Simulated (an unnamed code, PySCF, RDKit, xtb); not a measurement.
# GeH3I: a search for the lowest isomer, part 2 of 2

Only the formula GeH3I is given. Aim: find the structure of lowest free energy at 298.15 K, then its properties.

xtb, the unnamed code and PySCF; isolated molecules. The steps go on from the part before.

## (13) Frequencies after a tight-binding relaxation (GFN2-xTB)

Contents of start.xyz:

```xyz
5
c913a
Ge    -1.740172    -0.475549    -0.014163
I     -1.534400    -2.340124    -1.727329
H     -2.073997    -1.122324     1.335458
H     -0.393865     0.256663     0.036348
H     -2.865021     0.457235    -0.478765
```

Started as:

```bash
$ xtb start.xyz --gfn 2 --ohess tight
```

Standard output (excerpt; [...] marks lines left out):

```text
* xtb version 6.7.1
[...]
          :  # basis functions                  23          :
[...]
          :  # electrons                        14          :
[...]
          :  Hamiltonian                  GFN2-xTB          :
[...]
          :  net charge                          0          :
          :  unpaired electrons                  0          :
[...]
   *** convergence criteria satisfied after 13 iterations ***
[...]
   *** GEOMETRY OPTIMIZATION CONVERGED AFTER 7 ITERATIONS ***
[...]
   *** convergence criteria satisfied after 3 iterations ***
[...]
         ::                     SUMMARY                     ::
         :::::::::::::::::::::::::::::::::::::::::::::::::::::
         :: total energy              -7.314127649324 Eh    ::
         :: gradient norm              0.000043706970 Eh/a0 ::
         :: HOMO-LUMO gap              6.285899820172 eV    ::
         ::.................................................::
         :: SCC energy                -7.341139046691 Eh    ::
         :: -> isotropic ES           -0.002631076564 Eh    ::
         :: -> anisotropic ES         -0.001338271186 Eh    ::
         :: -> anisotropic XC         -0.007685330013 Eh    ::
         :: -> dispersion             -0.002560323010 Eh    ::
         :: repulsion energy           0.027011397367 Eh    ::
         :: add. restraining           0.000000000000 Eh    ::
         :: total charge               0.000000000000 e     ::
         :::::::::::::::::::::::::::::::::::::::::::::::::::::
[...]
         7        2.0000           -0.4283104             -11.6549 (HOMO)
         8                         -0.1973078              -5.3690 (LUMO)
[...]
     #   Z          covCN         q      C6AA      α(0)
     1  32          3.698     0.163   168.537    23.310
     2  53          0.882    -0.099   379.084    33.611
     3   1          0.939    -0.021     3.453     2.905
     4   1          0.939    -0.021     3.453     2.905
     5   1          0.939    -0.021     3.453     2.905
[...]
          | TOTAL ENERGY               -7.314127649324 Eh   |
          | TOTAL ENTHALPY             -7.286904613357 Eh   |
          | TOTAL FREE ENERGY          -7.319017635046 Eh   |
          | GRADIENT NORM               0.000043733907 Eh/α |
[...]
```

## (14) Electronic excitations (TD-CAM-B3LYP/def2-SVPD)

An in-house driver calls PySCF's response routines at TD-CAM-B3LYP/def2-SVPD; it has no typed input.

Standard output:

```text
coarse grid: 22864 points
cycle   1  E = -2374.7263371156  dE = -3.057e+01  |g| = 2.956e+00  |ddm| = 9.425e+00
cycle   2  E = -2371.0859501464  dE =  3.640e+00  |g| = 3.240e+00  |ddm| = 2.752e+01
cycle   3  E = -2375.8831397616  dE = -4.797e+00  |g| = 1.040e+00  |ddm| = 2.654e+01
cycle   4  E = -2376.3784736656  dE = -4.953e-01  |g| = 2.233e-01  |ddm| = 1.858e+00
cycle   5  E = -2376.3871645863  dE = -8.691e-03  |g| = 1.621e-01  |ddm| = 5.891e-01
cycle   6  E = -2376.3909018536  dE = -3.737e-03  |g| = 1.736e-02  |ddm| = 1.361e-01
cycle   7  E = -2376.3909840000  dE = -8.215e-05  |g| = 7.202e-03  |ddm| = 3.020e-02
cycle   8  E = -2376.3910074787  dE = -2.348e-05  |g| = 1.295e-03  |ddm| = 1.410e-02
cycle   9  E = -2376.3910081504  dE = -6.717e-07  |g| = 1.861e-04  |ddm| = 2.910e-03
final grid: 43200 points
cycle  10  E = -2376.3909852650  dE = -3.543e-08  |g| = 7.489e-05  |ddm| = 8.121e-04
cycle  11  E = -2376.3909852667  dE = -1.745e-09  |g| = 3.378e-05  |ddm| = 1.948e-04
cycle  12  E = -2376.3909852671  dE = -3.279e-10  |g| = 6.265e-06  |ddm| = 5.409e-05
converged SCF energy = -2376.3909852671

Static polarisability (au): isotropic 68.695, principal 59.475 59.476 87.136

Singlet excitations
state   eV       nm        f      main configurations
  1   4.9686    249.5   0.00748   H->L 0.95
  2   4.9686    249.5   0.00748   H-1->L 0.95
  3   6.7152    184.6   0.03780   H-1->L+1 0.86, H->L+1 0.10
  4   6.7153    184.6   0.03780   H->L+1 0.86, H-1->L+1 0.10
  5   7.2405    171.2   0.14479   H-2->L 0.54, H-1->L+3 0.10, H->L+4 0.10
  6   7.3761    168.1   0.00000   H-1->L+6 0.33, H->L+5 0.33, H->L+3 0.15
  7   7.4869    165.6   0.00020   H-1->L+6 0.31, H->L+5 0.31, H->L+3 0.09
  8   7.4869    165.6   0.00020   H->L+6 0.31, H-1->L+5 0.31, H-1->L+3 0.09

Triplet excitations (Tamm-Dancoff, eV): 4.5157 4.5157 5.9235
```

The roots found:

```tsv
excited state	energy (eV)	strength
1	4.969	0.0075
2	4.969	0.0075
3	6.715	0.0378
4	6.715	0.0378
5	7.240	0.1448
6	7.376	0.0000
7	7.487	0.0002
8	7.487	0.0002
```

## (15) The cation at the same geometry (PBE0/def2-TZVPD)

Contents of input.yaml:

```yaml
basis:
  gaussian: {orbitals: def2-TZVPD}
crystal:
  periodic: [false, false, false]
  atoms:
    - {symbol: Ge, position_ang: [-1.740172, -0.475549, -0.014163]}
    - {symbol: I, position_ang: [-1.534400, -2.340124, -1.727329]}
    - {symbol: H, position_ang: [-2.073997, -1.122324, 1.335458]}
    - {symbol: H, position_ang: [-0.393865, 0.256663, 0.036348]}
    - {symbol: H, position_ang: [-2.865021, 0.457235, -0.478765]}
total_charge: 1
magnetization: {spin_polarized: true, initial_magnetization: 1}
hamiltonian: {xc: pbe0}
```

Started as:

```bash
$ dft run input.yaml --threads 2 --pin off --max-ram 4350MiB --events-out events.jsonl --progress --plain --runs-dir runs
```

Standard output:

```text
Warning: RAYON_NUM_THREADS=2 ignored (pool sized by the plan → 2); use --threads N
[... 2 set-up lines as earlier in the session ...]
  parameter a = 0.25
  parameter kappa = 0.804
  parameter beta = 0.06672455060314922
  exchange = (1 - a)*pbe_x(kappa = kappa, mu = beta*pi^2/3) + a*exact_x
  correlation = pbe_c(beta = beta)
1038 factors; their error is unknown
mean field evaluation 1: about -64651.2655 eV, gradient 1.2e1 eV
mean field evaluation 2: about -64651.3581 eV, gradient 1.1e1 eV
mean field evaluation 4: about -64651.9639 eV, gradient 7.2e-1 eV
mean field evaluation 8: about -64652.4287 eV, gradient 1.0e-1 eV
mean field evaluation 16: about -64652.4288 eV, gradient 2.9e-5 eV
mean field evaluation 32: about -64652.4288 eV, gradient 4.2e-3 eV
mean field evaluation 64: about -64652.4288 eV, gradient 3.5e-4 eV
mean field -64652.42878318 eV, -2375.9329347917 hartree, gradient 7.5e-6 eV, S^2 0.754216; 4 other end points of the search recorded, 0 dependent functions left out
reference -64652.42881015 eV, -2375.9329357826 hartree; 30, 29 occupied and 110, 111 virtual orbitals, 1038 factors
Total energy: -64652.42881015 eV, -2375.9329357826 hartree
```

Wall time 2.8 min (2 threads of Arm Neoverse N1, shared host); peak memory 0.67 GiB.

Difference from the parent: 9.76 eV.

## (16) The anion at the same geometry (PBE0/def2-TZVPD)

Edit input.yaml of step 15 so:

```diff
@@ -1,3 +1 @@
-basis:
-  gaussian: {orbitals: def2-TZVPD}
 crystal:
@@ -10,4 +8,7 @@
     - {symbol: H, position_ang: [-2.865021, 0.457235, -0.478765]}
-total_charge: 1
+basis:
+  gaussian: {orbitals: def2-TZVPD}
+total_charge: -1
 magnetization: {spin_polarized: true, initial_magnetization: 1}
-hamiltonian: {xc: pbe0}
+hamiltonian: {xc: {name: PBE0}}
+scf: {lower_state_search: off}
```

Started as:

```bash
$ dft run input.yaml --threads 2 --pin off --max-ram 4350MiB --events-out events.jsonl --progress --plain --runs-dir runs
```

Standard output (excerpt; [...] marks lines left out):

```text
Warning: RAYON_NUM_THREADS=2 ignored (pool sized by the plan → 2); use --threads N
[... 2 set-up lines as earlier in the session ...]
[...]
1038 factors; their error is unknown
[...]
mean field -64662.02742458 eV, -2376.2856783569 hartree, gradient 5.9e-6 eV, S^2 0.752038; 0 other end points of the search recorded, 0 dependent functions left out
reference -64662.02746456 eV, -2376.2856798261 hartree; 31, 30 occupied and 109, 110 virtual orbitals, 1038 factors
Total energy: -64662.02746456 eV, -2376.2856798261 hartree
Checks for a lower state left out: stability, starts, cluster_reference, orbital_swaps, neighbouring_geometries, increment
```

Wall time 5.4 s (2 threads of Arm Neoverse N1, shared host).

Parent less the species with the added electron: -0.16 eV. The extra electron isn't bound at this geometry, so the number measures the basis, not the molecule.

## (17) The triplet at the same geometry (PBE0/def2-TZVPD)

Contents of input.yaml:

```yaml
crystal:
  periodic: [false, false, false]
  atoms:
    - symbol: Ge
      position_ang: [-1.740172, -0.475549, -0.014163]
    - symbol: I
      position_ang: [-1.534400, -2.340124, -1.727329]
    - symbol: H
      position_ang: [-2.073997, -1.122324, 1.335458]
    - symbol: H
      position_ang: [-0.393865, 0.256663, 0.036348]
    - symbol: H
      position_ang: [-2.865021, 0.457235, -0.478765]
basis:
  gaussian:
    orbitals: def2-TZVPD
magnetization:
  spin_polarized: true
  initial_magnetization: 2
hamiltonian:
  xc: pbe0
```

Started as:

```bash
$ dft run input.yaml --threads 2 --pin off --max-ram 4350MiB --events-out events.jsonl --progress --plain --runs-dir runs
```

Standard output (excerpt; [...] marks lines left out):

```text
Warning: RAYON_NUM_THREADS=2 ignored (pool sized by the plan → 2); use --threads N
[... 7 set-up lines as earlier in the session ...]
1038 factors; their error is unknown
mean field evaluation 1: about -64656.1054 eV, gradient 1.3e1 eV
mean field evaluation 2: about -64655.5916 eV, gradient 1.4e1 eV
mean field evaluation 4: about -64657.0297 eV, gradient 1.0e0 eV
mean field evaluation 8: about -64657.0358 eV, gradient 6.9e-2 eV
mean field evaluation 16: about -64657.5029 eV, gradient 4.0e-4 eV
mean field evaluation 32: about -64657.5029 eV, gradient 5.6e-3 eV
mean field evaluation 64: about -64657.5029 eV, gradient 1.0e-6 eV
mean field -64657.50293636 eV, -2376.1194064817 hartree, gradient 4.4e-6 eV, S^2 2.004764; 6 other end points of the search recorded, 0 dependent functions left out
reference -64657.50299606 eV, -2376.1194086756 hartree; 31, 29 occupied and 109, 111 virtual orbitals, 1038 factors
Total energy: -64657.50299606 eV, -2376.1194086756 hartree
```

Wall time 2.9 min (2 threads of Arm Neoverse N1, shared host); peak memory 0.68 GiB.

It lies 4.68 eV above the singlet.

## (18) Stability of the closed-shell solution (PBE0/def2-SVP)

Contents of job.py:

```python
from pyscf import gto, dft

mol = gto.Mole()
mol.atom = [
    ('Ge', (-1.740172, -0.475549, -0.014163)),
    ('I', (-1.534400, -2.340124, -1.727329)),
    ('H', (-2.073997, -1.122324, 1.335458)),
    ('H', (-0.393865, 0.256663, 0.036348)),
    ('H', (-2.865021, 0.457235, -0.478765)),
]
mol.spin = 0
mol.ecp = {'I': 'def2-svp'}
mol.basis = 'def2-svp'
mol.max_memory = 3100
mol.verbose = 3
mol.charge = 0
mol.build()

mf = dft.RKS(mol, xc='pbe0')
mf = mf.density_fit(auxbasis='def2-universal-jkfit')
mf.max_cycle = 100
mf.grids.level = 3
mf.kernel()
if not mf.converged:
    mf = mf.newton().run(mf.mo_coeff, mf.mo_occ)

e_final = mf.e_tot
print(f'total energy: {e_final:.8f} hartree')
mo_i, mo_e, stable_i, stable_e = mf.stability(internal=True, external=True, return_status=True)
print('stable: internal', stable_i, 'external', stable_e)
```

Started as:

```bash
$ OMP_NUM_THREADS=2 python job.py
```

Standard output:

```text
converged SCF energy = -2376.01852492283
total energy: -2376.01852492 hartree
<class 'pyscf.df.df_jk.DFRKS'> wavefunction is stable in the internal stability analysis
<class 'pyscf.df.df_jk.DFRKS'> wavefunction is stable in the real -> complex stability analysis
<class 'pyscf.df.df_jk.DFRKS'> wavefunction is stable in the RHF/RKS -> UHF/UKS stability analysis
stable: internal True external True
```

## (19) Results

This closing draws on all 2 parts.

```
                                                     quantity                                                                   value
                                       lowest structure found                                                 [GeH3][I], singlet, C3v
                                                next finalist                        [GeH2][IH] ‡, singlet, 47.4 kcal/mol higher in G
                    share at equilibrium, among the finalists                                                                 100.0 %
                                                       funnel  17 starts, 6 minima at GFN2-xTB, 6 screening runs, 3 relaxed, 2 ranked
harmonic wavenumbers, lowest and highest (B3LYP-D4/def2-TZVP)                                                       242 and 2165 cm⁻¹
                          rotational constants, same geometry                                                     2.608, 0.05365 cm⁻¹
                              dipole moment (PBE0/def2-TZVPD)                                                                  1.71 D
                                HOMO energy (PBE0/def2-TZVPD)                                                                -7.57 eV
                                LUMO energy (PBE0/def2-TZVPD)                                                                -1.29 eV
                              HOMO–LUMO gap (PBE0/def2-TZVPD)                                                                 6.28 eV
                   lowest excitation (TD-CAM-B3LYP/def2-SVPD)                                                     4.97 eV (f = 0.007)
          lowest triplet excitation, same level, Tamm-Dancoff                                                                 4.52 eV
                                   vertical ionisation energy                                                                 9.76 eV
                                   vertical electron affinity                      -0.16 eV (unbound: the value depends on the basis)
                                vertical triplet less singlet                                                                +4.68 eV
```

In words: The lowest structure found is `[GeH3][I]`. Among the finalists first place is clear (47.4 kcal/mol); structures outside the list aren't covered. GFN2-xTB, HF/STO-3G, r2SCAN-D4/def2-SVP, B3LYP-D4/def2-TZVP, HF/def2-TZVPP and MP2/def2-TZVPP already put its bonding pattern lowest among the structures in one piece. Spin-orbit coupling, which matters for elements this heavy, is left out. The search is not exhaustive (a finite list of starts, one conformer a finalist), so a lower isomer can't be ruled out. The lowest isomer need not be the one that is made and kept in a bottle, which depends on barriers.

‡ marks the bonded skeleton alone, with all bonds drawn single: no Lewis structure was assigned that passes a check against the bond lengths.
